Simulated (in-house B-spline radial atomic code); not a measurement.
# Rg²³⁺: excited configurations in jj coupling

How much energy does it take to promote electrons of Rg²³⁺ to other shells? Each configuration is solved by itself and compared with the reference.

Program: in-house B-spline radial atomic code version 1. Level of theory: Dirac-Hartree-Fock, average of configuration, Fermi nucleus, basis-set limit. These are calculated values, not measurements, unless marked.

**1. What is computed**

| Property | Result |
| --- | --- |
| element | roentgenium (Z = 111) |
| charge | +23 |
| electrons | 88 |
| configuration | 1s2 2s2 2p6 3s2 3p6 3d10 4s2 4p6 4d10 4f14 5s2 5p6 5d10 5f-6 5f+2 6s2 |
| Hamiltonian | Dirac-Coulomb |
| nucleus | Fermi, rms radius 6.052 fm |

In configurations, a minus sign after the shell means j = l − 1/2 and a plus sign j = l + 1/2; the count of electrons follows.

The configuration is taken from the isoelectronic series, and need not be the lowest at this charge.

Input settings:

```ini
Z = 111
electrons = 88.0
configuration = 1s2 2s2 2p6 3s2 3p6 3d10 4s2 4p6 4d10 4f14 5s2 5p6 5d10 5f-6 5f+2 6s2
hamiltonian = dirac
method = hf
spin_polarised = False
nucleus = fermi
rms_radius = 6.0522139476378785
mass_number = 282
atomic_mass = 282.169343
speed_of_light = 137.035999084
```

The reference is known from an earlier run: -45977.719413 hartree in all. Up to eight levels, counted from the top:

```csv
orbital,occupation,energy (eV),<r> (bohr)
5s1/2,2,-1308.53,0.4597
5p1/2,2,-1198.15,0.4680
5p3/2,4,-984.00,0.5423
5d3/2,4,-822.35,0.5659
5d5/2,6,-780.43,0.5873
6s1/2,2,-600.33,0.8465
5f5/2,6,-585.65,0.6368
5f7/2,2,-575.66,0.6477
```

**2. 1s2 2s2 2p6 3s2 3p6 3d10 4s2 4p6 4d10 4f-5 4f+8 5s2 5p6 5d10 5f-6 5f+2 6s2 7g+1**

Input settings:

```ini
Z = 111
electrons = 88.0
configuration = 1s2 2s2 2p6 3s2 3p6 3d10 4s2 4p6 4d10 4f-5 4f+8 5s2 5p6 5d10 5f-6 5f+2 6s2 7g+1
hamiltonian = dirac
method = hf
spin_polarised = False
nucleus = fermi
rms_radius = 6.0522139476378785
mass_number = 282
atomic_mass = 282.169343
speed_of_light = 137.035999084
```

Results of the run (chosen fields of its result record, rounded):

```text
{
  "status": "converged",
  "iterations": 9,
  "energy [hartree]": {"total": -45927.6703259, "kinetic": 64904.8391084, "nuclear": -124668.561887, "coulomb": 14470.5433154, "exact_exchange": -634.490862788},
  "breit [hartree]": {"gaunt": 85.43554, "retardation": -8.665716, "frequency_dependence": -2.45035},
  "qed [hartree]": {"uehling": -28.97438, "wichmann_kroll": 1.821444},
  "recoil [hartree]": 0.04385516,
  "orbitals [hartree, bohr; first row names the columns]": [
    ["name", "occ", "eps", "<r>"],
    ["1s1/2", 2.0, -6923.2163, 0.0099943],
    ["2s1/2", 2.0, -1426.8096, 0.040983],
    ["2p1/2", 2.0, -1387.7332, 0.031928],
    ["2p3/2", 4.0, -1009.047, 0.045102],
    ["3s1/2", 2.0, -401.71895, 0.10843],
    ["3p1/2", 2.0, -383.07888, 0.10041],
    ["3p3/2", 4.0, -291.02648, 0.12376],
    ["3d3/2", 4.0, -262.37227, 0.10565],
    ["3d5/2", 6.0, -246.55352, 0.11206],
    ["4s1/2", 2.0, -131.57052, 0.23217],
    ["4p1/2", 2.0, -122.45891, 0.22784],
    ["4p3/2", 4.0, -95.908005, 0.26917],
    ["4d3/2", 4.0, -81.787126, 0.26062],
    ["4d5/2", 6.0, -77.531778, 0.2715],
    ["4f5/2", 5.0, -59.298256, 0.25212],
    ["4f7/2", 8.0, -57.966963, 0.25583],
    ["5s1/2", 2.0, -49.373044, 0.4566],
    ["5p1/2", 2.0, -45.293296, 0.46446],
    ["5p3/2", 4.0, -37.267946, 0.53731],
    ["5d3/2", 4.0, -31.279558, 0.55916],
    ["5d5/2", 6.0, -29.711491, 0.57988],
    ["5f5/2", 6.0, -22.469753, 0.62269],
    ["5f7/2", 2.0, -22.112155, 0.63417],
    ["6s1/2", 2.0, -22.747833, 0.83574],
    ["7g9/2", 1.0, -6.8127563, 2.2034]
  ],
  "sum_r [bohr^k]": {"-1": 1123.951, "1": 28.91595, "2": 19.22569},
  "energy_minus_base [hartree]": 50.0490876
}
```

Wall time 2.2 s (1 thread, shared host).

energy_minus_base is the energy less that of the reference run.

**3. 1s2 2s2 2p6 3s2 3p6 3d10 4s2 4p6 4d10 4f14 5s2 5p6 5d10 5f-2 5f+5 6s2 7g-1**

Input settings:

```ini
Z = 111
electrons = 88.0
configuration = 1s2 2s2 2p6 3s2 3p6 3d10 4s2 4p6 4d10 4f14 5s2 5p6 5d10 5f-2 5f+5 6s2 7g-1
hamiltonian = dirac
method = hf
spin_polarised = False
nucleus = fermi
rms_radius = 6.0522139476378785
mass_number = 282
atomic_mass = 282.169343
speed_of_light = 137.035999084
```

Result record:

```text
{
  "status": "converged",
  "iterations": 9,
  "energy [hartree]": {"total": -45962.2007917, "kinetic": 64933.494539, "nuclear": -124808.214178, "coulomb": 14549.6506784, "exact_exchange": -637.131830896},
  "breit [hartree]": {"gaunt": 85.44639, "retardation": -8.665623, "frequency_dependence": -2.448903},
  "qed [hartree]": {"uehling": -28.97094, "wichmann_kroll": 1.82123},
  "recoil [hartree]": 0.04384472,
  "orbitals [hartree, bohr; first row names the columns]": [
    ["name", "occ", "eps", "<r>"],
    ["1s1/2", 2.0, -6921.9241, 0.0099943],
    ["2s1/2", 2.0, -1425.4486, 0.040982],
    ["2p1/2", 2.0, -1386.3903, 0.031927],
    ["2p3/2", 4.0, -1007.6771, 0.045101],
    ["3s1/2", 2.0, -400.29807, 0.10844],
    ["3p1/2", 2.0, -381.6509, 0.10042],
    ["3p3/2", 4.0, -289.63619, 0.1238],
    ["3d3/2", 4.0, -260.954, 0.10569],
    ["3d5/2", 6.0, -245.16963, 0.11209],
    ["4s1/2", 2.0, -130.49611, 0.23262],
    ["4p1/2", 2.0, -121.42181, 0.22835],
    ["4p3/2", 4.0, -94.972013, 0.27001],
    ["4d3/2", 4.0, -80.938294, 0.26145],
    ["4d5/2", 6.0, -76.600313, 0.27272],
    ["4f5/2", 6.0, -58.188913, 0.25229],
    ["4f7/2", 8.0, -56.971281, 0.2574],
    ["5s1/2", 2.0, -48.944488, 0.45882],
    ["5p1/2", 2.0, -44.740279, 0.46631],
    ["5p3/2", 4.0, -37.034795, 0.54055],
    ["5d3/2", 4.0, -30.666165, 0.56282],
    ["5d5/2", 6.0, -29.635453, 0.58401],
    ["5f5/2", 2.0, -22.183501, 0.63046],
    ["5f7/2", 5.0, -21.951174, 0.64048],
    ["6s1/2", 2.0, -22.642863, 0.83923],
    ["7g7/2", 1.0, -6.7937216, 2.2106]
  ],
  "sum_r [bohr^k]": {"-1": 1125.209, "1": 28.7316, "2": 19.10764},
  "energy_minus_base [hartree]": 15.5186218
}
```

It took 2.1 s on 1 thread, shared host.

**4. Run with 1s2 2s2 2p6 3s2 3p6 3d10 4s2 4p6 4d10 4f14 5s2 5p6 5d-3 5d+6 5f-4 5f+4 6s2 6d-1**

Input settings:

```ini
Z = 111
electrons = 88.0
configuration = 1s2 2s2 2p6 3s2 3p6 3d10 4s2 4p6 4d10 4f14 5s2 5p6 5d-3 5d+6 5f-4 5f+4 6s2 6d-1
hamiltonian = dirac
method = hf
spin_polarised = False
nucleus = fermi
rms_radius = 6.0522139476378785
mass_number = 282
atomic_mass = 282.169343
speed_of_light = 137.035999084
```

Result record:

```text
{
  "status": "converged",
  "iterations": 9,
  "energy [hartree]": {"total": -45962.7309752, "kinetic": 64932.8465023, "nuclear": -124837.496782, "coulomb": 14577.6946485, "exact_exchange": -635.775344214},
  "breit [hartree]": {"gaunt": 85.4319, "retardation": -8.662935, "frequency_dependence": -2.448747},
  "qed [hartree]": {"uehling": -28.97101, "wichmann_kroll": 1.821236},
  "recoil [hartree]": 0.04385945,
  "orbitals [hartree, bohr; first row names the columns]": [
    ["name", "occ", "eps", "<r>"],
    ["1s1/2", 2.0, -6921.6609, 0.0099943],
    ["2s1/2", 2.0, -1425.1567, 0.040981],
    ["2p1/2", 2.0, -1386.1014, 0.031926],
    ["2p3/2", 4.0, -1007.3828, 0.045099],
    ["3s1/2", 2.0, -399.94969, 0.10844],
    ["3p1/2", 2.0, -381.32206, 0.10043],
    ["3p3/2", 4.0, -289.27852, 0.12379],
    ["3d3/2", 4.0, -260.63737, 0.10571],
    ["3d5/2", 6.0, -244.80272, 0.11208],
    ["4s1/2", 2.0, -130.15836, 0.23264],
    ["4p1/2", 2.0, -121.07985, 0.22838],
    ["4p3/2", 4.0, -94.64008, 0.27001],
    ["4d3/2", 4.0, -80.591905, 0.26182],
    ["4d5/2", 6.0, -76.266569, 0.2727],
    ["4f5/2", 6.0, -57.891448, 0.25219],
    ["4f7/2", 8.0, -56.61404, 0.25748],
    ["5s1/2", 2.0, -48.581119, 0.45861],
    ["5p1/2", 2.0, -44.361179, 0.46602],
    ["5p3/2", 4.0, -36.649828, 0.54043],
    ["5d3/2", 3.0, -30.490248, 0.56219],
    ["5d5/2", 6.0, -29.227161, 0.58403],
    ["5f5/2", 4.0, -21.799575, 0.63207],
    ["5f7/2", 4.0, -21.587198, 0.64094],
    ["6s1/2", 2.0, -22.327223, 0.84161],
    ["6d3/2", 1.0, -15.63513, 1.0724]
  ],
  "sum_r [bohr^k]": {"-1": 1125.472, "1": 27.66236, "2": 14.90516},
  "energy_minus_base [hartree]": 14.9884383
}
```

Run time: 1.9 s. Hardware: 1 thread, shared host.

**5. 1s2 2s2 2p6 3s2 3p6 3d10 4s2 4p6 4d10 4f-5 4f+8 5s2 5p6 5d10 5f-4 5f+4 6s2 9s1**

Input settings:

```ini
Z = 111
electrons = 88.0
configuration = 1s2 2s2 2p6 3s2 3p6 3d10 4s2 4p6 4d10 4f-5 4f+8 5s2 5p6 5d10 5f-4 5f+4 6s2 9s1
hamiltonian = dirac
method = hf
spin_polarised = False
nucleus = fermi
rms_radius = 6.0522139476378785
mass_number = 282
atomic_mass = 282.169343
speed_of_light = 137.035999084
```

Result record:

```text
{
  "status": "converged",
  "iterations": 9,
  "energy [hartree]": {"total": -45926.6933495, "kinetic": 64904.7209663, "nuclear": -124653.34582, "coulomb": 14454.76526, "exact_exchange": -632.833755454},
  "breit [hartree]": {"gaunt": 85.42827, "retardation": -8.666635, "frequency_dependence": -2.450593},
  "qed [hartree]": {"uehling": -28.97669, "wichmann_kroll": 1.821577},
  "recoil [hartree]": 0.04385815,
  "orbitals [hartree, bohr; first row names the columns]": [
    ["name", "occ", "eps", "<r>"],
    ["1s1/2", 2.0, -6923.3716, 0.0099943],
    ["2s1/2", 2.0, -1426.9778, 0.040983],
    ["2p1/2", 2.0, -1387.897, 0.031928],
    ["2p3/2", 4.0, -1009.2163, 0.045103],
    ["3s1/2", 2.0, -401.89387, 0.10843],
    ["3p1/2", 2.0, -383.22848, 0.10041],
    ["3p3/2", 4.0, -291.21543, 0.12376],
    ["3d3/2", 4.0, -262.49728, 0.10564],
    ["3d5/2", 6.0, -246.76162, 0.11206],
    ["4s1/2", 2.0, -131.74769, 0.23216],
    ["4p1/2", 2.0, -122.62374, 0.22785],
    ["4p3/2", 4.0, -96.085856, 0.26917],
    ["4d3/2", 4.0, -81.947397, 0.26056],
    ["4d5/2", 6.0, -77.713982, 0.27153],
    ["4f5/2", 5.0, -59.423731, 0.24967],
    ["4f7/2", 8.0, -58.178564, 0.25573],
    ["5s1/2", 2.0, -49.533687, 0.45642],
    ["5p1/2", 2.0, -45.371905, 0.46394],
    ["5p3/2", 4.0, -37.461791, 0.53712],
    ["5d3/2", 4.0, -31.245791, 0.55867],
    ["5d5/2", 6.0, -29.972831, 0.57941],
    ["5f5/2", 4.0, -22.558465, 0.62465],
    ["5f7/2", 4.0, -22.283022, 0.63314],
    ["6s1/2", 2.0, -22.870834, 0.83471],
    ["9s1/2", 1.0, -6.4453207, 2.813]
  ],
  "sum_r [bohr^k]": {"-1": 1123.814, "1": 29.53023, "2": 22.46398},
  "energy_minus_base [hartree]": 51.026064
}
```

Wall time 2 s (1 thread, shared host).

**6. Energies above the reference**

| net move | configuration | energy above the reference (eV) | largest <r> (bohr) |
| --- | --- | --- | --- |
| 5d3/2, 2×5f5/2 → 2×5f7/2, 6d3/2 | 1s2 2s2 2p6 3s2 3p6 3d10 4s2 4p6 4d10 4f14 5s2 5p6 5d-3 5d+6 5f-4 5f+4 6s2 6d-1 | 407.86 | 1.07 |
| 4×5f5/2 → 3×5f7/2, 7g7/2 | 1s2 2s2 2p6 3s2 3p6 3d10 4s2 4p6 4d10 4f14 5s2 5p6 5d10 5f-2 5f+5 6s2 7g-1 | 422.28 | 2.21 |
| 4f5/2 → 7g9/2 | 1s2 2s2 2p6 3s2 3p6 3d10 4s2 4p6 4d10 4f-5 4f+8 5s2 5p6 5d10 5f-6 5f+2 6s2 7g+1 | 1361.91 | 2.20 |
| 4f5/2, 2×5f5/2 → 2×5f7/2, 9s | 1s2 2s2 2p6 3s2 3p6 3d10 4s2 4p6 4d10 4f-5 4f+8 5s2 5p6 5d10 5f-4 5f+4 6s2 9s1 | 1388.49 | 2.81 |

**Reading.** The energies run from 407.86 eV (5d3/2, 2×5f5/2 → 2×5f7/2, 6d3/2) to 1388.49 eV (4f5/2, 2×5f5/2 → 2×5f7/2, 9s). 2 of them lie more than 2 % above the ionisation threshold that Koopmans' theorem gives (575.66 eV), where such states can decay by emitting an electron. Two partly filled shells share a symmetry and can mix in the average, which may lower the energy, for: 5d3/2, 2×5f5/2 → 2×5f7/2, 6d3/2; 4f5/2, 2×5f5/2 → 2×5f7/2, 9s. These are averages over configurations, without correlation, not spectroscopic levels.
